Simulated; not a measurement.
**AlB2N3: a trial structure relaxed**

The task: take a trial cell of AlB2N3 to zero force and stress.

Program: an electronic-structure code. Level of theory: DFT PBE, scalar-relativistic, plane waves, PAW. These are calculated values, not measurements.

2 further runs of the same task are left out: 1 that didn't finish, 1 set aside as unsound or not needed.

## 1. The structure to begin with

The structure is orthorhombic, space group Cmmm (No. 65). The conventional cell has a = 4.027 Å, b = 7.387 Å, c = 4.037 Å, α = 90.00°, β = 90.00°, γ = 90.00°. Al (site symmetry mmm) is surrounded by 6 N at 2.02 to 2.10 Å and 4 B at 2.39 Å. Around B (site symmetry m2m) lie 1 N at 1.28 Å. N (site symmetry 2/m) has 2 N at 2.01 Å and 2 Al at 2.10 Å as nearest neighbours. N (site symmetry mmm) is surrounded by 2 B at 1.28 Å.

Coordinates:

```
Al B N
1.0
     2.01369   -3.69374    0.00000
     2.01369    3.69374    0.00000
     0.00000    0.00000    4.03655
Al B N
1 2 3
Direct
  0.50000 0.50000 0.00000
  0.32691 0.67309 0.50000
  0.67309 0.32691 0.50000
  0.00000 0.50000 0.00000
  0.50000 0.00000 0.00000
  0.50000 0.50000 0.50000
```

The cell is invented: random cell by space group and Wyckoff sites (Cmmm, No. 65). Lengths come from tabulated atomic sizes and are only a guess.

## 2. A first look at the guess

input.yaml

```yaml
crystal:
  lattice:
    - [2.01368872, -3.69373589, 0.0]
    - [2.01368872, 3.69373589, 0.0]
    - [0.0, 0.0, 4.03655171]
  atoms:
    - { symbol: Al, position: [0.5, 0.5, 0.0] }
    - { symbol: B, position: [0.32690835, 0.67309165, 0.5] }
    - { symbol: B, position: [0.67309165, 0.32690835, 0.5] }
    - { symbol: "N", position: [0.0, 0.5, 0.0] }
    - { symbol: "N", position: [0.5, 0.0, 0.0] }
    - { symbol: "N", position: [0.5, 0.5, 0.5] }
basis:
  ecutwfc: 420
kpoints:
  mp_grid: { grid: [6, 6, 4] }
hamiltonian:
  xc: pbe
scf:
  occupations: { method: gaussian, width: 0.1 }
  lower_state_search: "off"
output:
  forces: true
  stress: true
  eigenvalues: true
```

On the command line:

```
dft run input.yaml --threads 1 --pin off --max-ram 2560MiB --backend cpu --events-out ev --progress --plain --runs-dir out
```

Output, cut to the lines that bear on the results:

```text
[...]
SCF converged after 7 iterations
Free energy (F): -1995.509917 eV
[...]
E sigma→0 (E₀):  -1995.507829 eV
Entropy (-TS):   -0.004175 eV (-0.696 meV/atom)
Fermi energy:    7.212936 eV
[...]
--- Forces (eV/Å), atoms counted from 1 ---
  atom   1  Al    -0.00000000     0.00000000     0.00000000
  atom   2  B      0.00000000     7.82922310     0.00000000
  atom   3  B      0.00000000    -7.82922310     0.00000000
  atom   4  N      0.00000000     0.00000000     0.00000000
  atom   5  N      0.00000000     0.00000000     0.00000000
  atom   6  N      0.00000000     0.00000000     0.00000000
[...]
--- Stress (GPa, compression-positive) ---
      -12.186320       0.000000       0.000000
        0.000000      10.528711       0.000000
        0.000000       0.000000       0.400876
  P = ⅓ Tr σ = -0.4189 GPa (-4.189 kbar)
--- Band table (eV; the first three rows and the last of 39) ---
  k-point 0: bands = ["-12.5587", "-8.7383", "-4.3171", "-3.9777", "-1.8058", "0.5978", "1.3808", "3.0646", "3.4095", "4.1500", "5.7583", "6.7434", "6.8086", "8.1327", "8.1428", "10.5979", "12.1444", "13.1684"]
[...]
```

Run time: 4.7 s. Hardware: 1 thread of Arm Neoverse N1, shared host; peak memory 0.32 GiB.

From the probe: pressure -0.4 GPa, largest force 7.83 eV/Å, gap on this mesh none (metal). A guess like this is first relaxed loosely on the coarse mesh.

## 3. Spin check on a coarse mesh

Changes to input.yaml since step 2:

```diff
@@ -9,5 +9,5 @@
     - { symbol: B, position: [0.67309165, 0.32690835, 0.5] }
-    - { symbol: "N", position: [0.0, 0.5, 0.0] }
-    - { symbol: "N", position: [0.5, 0.0, 0.0] }
-    - { symbol: "N", position: [0.5, 0.5, 0.5] }
+    - { symbol: "N", position: [0.0, 0.5, 0.0], spin: 1.0 }
+    - { symbol: "N", position: [0.5, 0.0, 0.0], spin: 1.0 }
+    - { symbol: "N", position: [0.5, 0.5, 0.5], spin: 1.0 }
 basis:
@@ -25 +25,4 @@
   eigenvalues: true
+  populations: true
+magnetization:
+  spin_polarized: true
```

On the command line:

```
dft run input.yaml --threads 1 --pin off --max-ram 2560MiB --backend cpu --events-out ev --progress --plain --runs-dir out
```

Output, cut to the lines that bear on the results:

```text
[...]
SCF converged after 17 iterations
Magnetization: -0.0000 μB (12.0000 up, 12.0000 down)
Absolute magnetization: 0.0000 μB (∫|ρ↑−ρ↓|, with the PAW one-centre terms)
Spin contamination: 0.0000 ħ² per cell (⟨S²⟩ above its minimum at these occupations)
[...]
--- Löwdin populations: 6 sites ---
  site symbol       q [e]    m [muB]
     0     Al      1.7345    -0.0000
     1      B      2.8230     0.0000
     2      B      2.8230     0.0000
     3      N      5.4741    -0.0000
     4      N      5.4741    -0.0000
     5      N      5.4729    -0.0000
  spilling = 0.008267 (of n_electrons = 24.000000)
```

It took 18 s on 1 thread of Arm Neoverse N1, shared host; peak memory 0.35 GiB.

Site by site:

| atom | Löwdin electrons |
| --- | --- |
| Al1 | 1.73 |
| B2 | 2.82 |
| B3 | 2.82 |
| N4 | 5.47 |
| N5 | 5.47 |
| N6 | 5.47 |

The Löwdin counts miss 0.20 of the 24 electrons, which the atomic orbitals do not span, so they are no charges.

The same cell is solved with trial moments on N. The largest site moment that stays is 0.00 μB and the cell's total 0.00 μB. The workflow keeps spin only above 0.25 μB on a site, so the next run goes without spin.

(Continued in part 2 of 4.)
